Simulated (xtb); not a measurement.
# CH4FInO2 (SMILES C[O][In]([OH])[F]): GFN2-xTB

What is the energy change on altering one bond length of CH4FInO2 at GFN2-xTB? 

The results are computed with xtb 6.7.1.

17 further runs of the same task are left out: 17 set aside as unsound or not needed.

### 1 The molecule

CH4FInO2: 9 atoms, total charge 0, spin state singlet. SMILES: `C[O][In]([OH])[F]`. Geometry: a GFN2-xTB relaxation, a rough one for these elements and not checked as a minimum. This is one conformer, not always the lowest.

Bond lengths: C1–O2 1.402 Å, O2–In3 2.007 Å, In3–O4 1.949 Å, In3–F5 1.974 Å, C1–H6 1.095 Å, C1–H7 1.095 Å, C1–H8 1.095 Å, O4–H9 0.958 Å. Some angles: C1–O2–In3 117.5°, O2–In3–O4 120.6°, O2–In3–F5 126.3°, O4–In3–F5 113.2°, O2–C1–H6 112.5°, O2–C1–H7 112.7°, O2–C1–H8 104.8°, In3–O4–H9 110.0°, H6–C1–H7 109.3°, H6–C1–H8 108.7°.

### 2 Energy and gradient at GFN2-xTB

mol.coord reads:

```
$coord
     -1.337019027695      0.120394451400      2.894323429738  c
     -0.201142448705      1.993982314921      1.404709017479  o
      1.140241846338      0.958620268500     -1.988464314637  in
      0.920372211738     -2.545253219997     -3.100776008853  o
      2.780864273216      3.190462410728     -4.486039744510  f
     -3.059523287553     -0.639577806880      2.035083858132  h
     -0.048811625799     -1.438289450714      3.334875281172  h
     -1.840971190610      1.078542288369      4.657343417708  h
      1.646008146333     -2.718881256328     -4.751054936228  h
$end
```

The run is started by

```bash
$ xtb mol.coord -c 0 --gfn 2 --grad -P 1 | tee mol.out
```

What it wrote:

```text
* xtb version 6.7.1
[...]
          :  # basis functions                  30          :
[...]
          :  # electrons                        30          :
[...]
          :  Hamiltonian                  GFN2-xTB          :
[...]
          :  net charge                          0          :
          :  unpaired electrons                  0          :
[...]
   *** convergence criteria satisfied after 12 iterations ***
[...]
         ::                     SUMMARY                     ::
         :::::::::::::::::::::::::::::::::::::::::::::::::::::
         :: total energy             -18.292300480438 Eh    ::
         :: gradient norm              0.000834231256 Eh/a0 ::
         :: HOMO-LUMO gap              2.333808060185 eV    ::
         ::.................................................::
         :: SCC energy               -18.371567374898 Eh    ::
         :: -> isotropic ES            0.076839105460 Eh    ::
         :: -> anisotropic ES          0.000734960699 Eh    ::
         :: -> anisotropic XC         -0.000816693566 Eh    ::
         :: -> dispersion             -0.003907382820 Eh    ::
         :: repulsion energy           0.079266894460 Eh    ::
         :: add. restraining           0.000000000000 Eh    ::
         :: total charge              -0.000000000000 e     ::
         :::::::::::::::::::::::::::::::::::::::::::::::::::::
[...]
        15        2.0000           -0.4460255             -12.1370 (HOMO)
        16                         -0.3602596              -9.8032 (LUMO)
[...]
     #   Z          covCN         q      C6AA      α(0)
     1   6 c        3.788     0.035    19.999     6.369
     2   8 o        1.598    -0.306    19.152     5.906
     3  49 in       2.405     0.466   274.398    32.219
     4   8 o        1.557    -0.467    22.251     6.364
     5   9 f        0.687    -0.291    12.232     4.129
     6   1 h        0.924     0.067     2.120     2.277
     7   1 h        0.924     0.069     2.096     2.264
     8   1 h        0.924     0.093     1.854     2.129
     9   1 h        0.859     0.334     0.620     1.234
[...]
     #   Z sym  total        # sym  WBO       # sym  WBO       # sym  WBO
 ---------------------------------------------------------------------------
     1   6 c    3.945 --     2 o    1.013     6 h    0.963     7 h    0.961
                             8 h    0.934
     2   8 o    2.274 --     1 c    1.013     3 in   0.896     4 o    0.200
                             5 f    0.134
     3  49 in   2.912 --     4 o    0.971     5 f    0.908     2 o    0.896
     4   8 o    2.192 --     3 in   0.971     9 h    0.864     2 o    0.200
                             5 f    0.132
     5   9 f    1.188 --     3 in   0.908     2 o    0.134     4 o    0.132
     6   1 h    0.996 --     1 c    0.963
     7   1 h    0.995 --     1 c    0.961
     8   1 h    0.978 --     1 c    0.934
     9   1 h    0.888 --     4 o    0.864
 ---------------------------------------------------------------------------
[...]
molecular dipole:
                 x           y           z       tot (Debye)
 q only:       -0.520      -0.851       0.706
   full:       -0.492      -0.847       0.637       2.969
molecular quadrupole (traceless):
[...]
          | TOTAL ENERGY              -18.292300480438 Eh   |
          | GRADIENT NORM               0.000834231256 Eh/α |
          | HOMO-LUMO GAP               2.333808060185 eV   |
           -------------------------------------------------
[...]
```

Standard error:

```text
normal termination of xtb
```

Wall time 0.029 s (1 thread of Intel Xeon Platinum 8488C (Sapphire Rapids), shared host).

### 3 The distorted shape at the same level

coord reads:

```
$coord
     -2.207801046471      0.328751874449      4.874701606288  c
     -1.071924467480      2.202339737970      3.385087194030  o
      0.269459827563      1.166977691549     -0.008086138087  in
      0.049590192962     -2.336895796948     -1.120397832303  o
      1.910082254440      3.398819833777     -2.505661567960  f
     -3.930305306328     -0.431220383831      4.015462034682  h
     -0.919593644574     -1.229932027665      5.315253457722  h
     -2.711753209386      1.286899711418      6.637721594258  h
      1.646008146333     -2.718881256328     -4.751054936228  h
$end
```

The run is started by

```bash
$ xtb coord --grad --json --parallel 1 > coord.out
```

What it wrote, cut to the lines that bear on the results:

```text
* xtb version 6.7.1
[...]
          :  # basis functions                  30          :
[...]
          :  # electrons                        30          :
[...]
          :  Hamiltonian                  GFN2-xTB          :
[...]
          :  net charge                          0          :
          :  unpaired electrons                  0          :
[...]
   *** convergence criteria satisfied after 15 iterations ***
[...]
         ::                     SUMMARY                     ::
         :::::::::::::::::::::::::::::::::::::::::::::::::::::
         :: total energy             -18.123896198503 Eh    ::
         :: gradient norm              0.070015584484 Eh/a0 ::
         :: HOMO-LUMO gap              0.744099124691 eV    ::
         ::.................................................::
         :: SCC energy               -18.186171997726 Eh    ::
         :: -> isotropic ES            0.079091444091 Eh    ::
         :: -> anisotropic ES          0.004244573015 Eh    ::
         :: -> anisotropic XC          0.000301717706 Eh    ::
         :: -> dispersion             -0.003998759820 Eh    ::
         :: repulsion energy           0.062275799223 Eh    ::
         :: add. restraining           0.000000000000 Eh    ::
         :: total charge               0.000000000000 e     ::
         :::::::::::::::::::::::::::::::::::::::::::::::::::::
[...]
        15        2.0000           -0.4395146             -11.9598 (HOMO)
        16        0.0000           -0.4121695             -11.2157 (LUMO)
[...]
molecular dipole:
                 x           y           z       tot (Debye)
 q only:       -0.278      -1.192       0.025
   full:       -0.331      -0.989       0.222       2.710
molecular quadrupole (traceless):
[...]
          | TOTAL ENERGY              -18.123896198503 Eh   |
          | GRADIENT NORM               0.070015584484 Eh/α |
          | HOMO-LUMO GAP               0.744099124691 eV   |
           -------------------------------------------------
[...]
```

Standard error:

```text
normal termination of xtb
```

Wall time 0.029 s (1 thread of Intel Xeon Platinum 8488C (Sapphire Rapids), shared host).

### 4 What came out

Level: GFN2-xTB.

| quantity | value |
| --- | --- |
| first shape: total energy | -18.29230 Eh |
| first shape: dipole moment | 2.97 D |
| first shape: HOMO energy | -12.14 eV |
| first shape: LUMO energy | -9.80 eV |
| first shape: HOMO–LUMO gap | 2.33 eV |
| first shape: dispersion energy | -10.26 kJ/mol |
| first shape: largest force on an atom | 0.030 eV/Å |
| first shape: mean polarisability (D4 model) | 62.9 bohr³ |
| distorted shape: total energy | -18.12390 Eh |
| distorted shape: dipole moment | 2.71 D |
| distorted shape: HOMO energy | -11.96 eV |
| distorted shape: LUMO energy | -11.22 eV |
| distorted shape: HOMO–LUMO gap | 0.74 eV |
| distorted shape: dispersion energy | -10.50 kJ/mol |
| distorted shape: largest force on an atom | 2.668 eV/Å |
| distorted shape: mean polarisability (D4 model) | 65.1 bohr³ |
| energy change with the O4–H9 bond stretched from 0.958 to 2.108 Å | 4.583 eV |

With the O4–H9 bond stretched from 0.958 to 2.108 Å the energy rises by 4.58 eV (106 kcal/mol). Mulliken charges (distorted shape) run from -0.36 on O4 to +0.40 on In3.
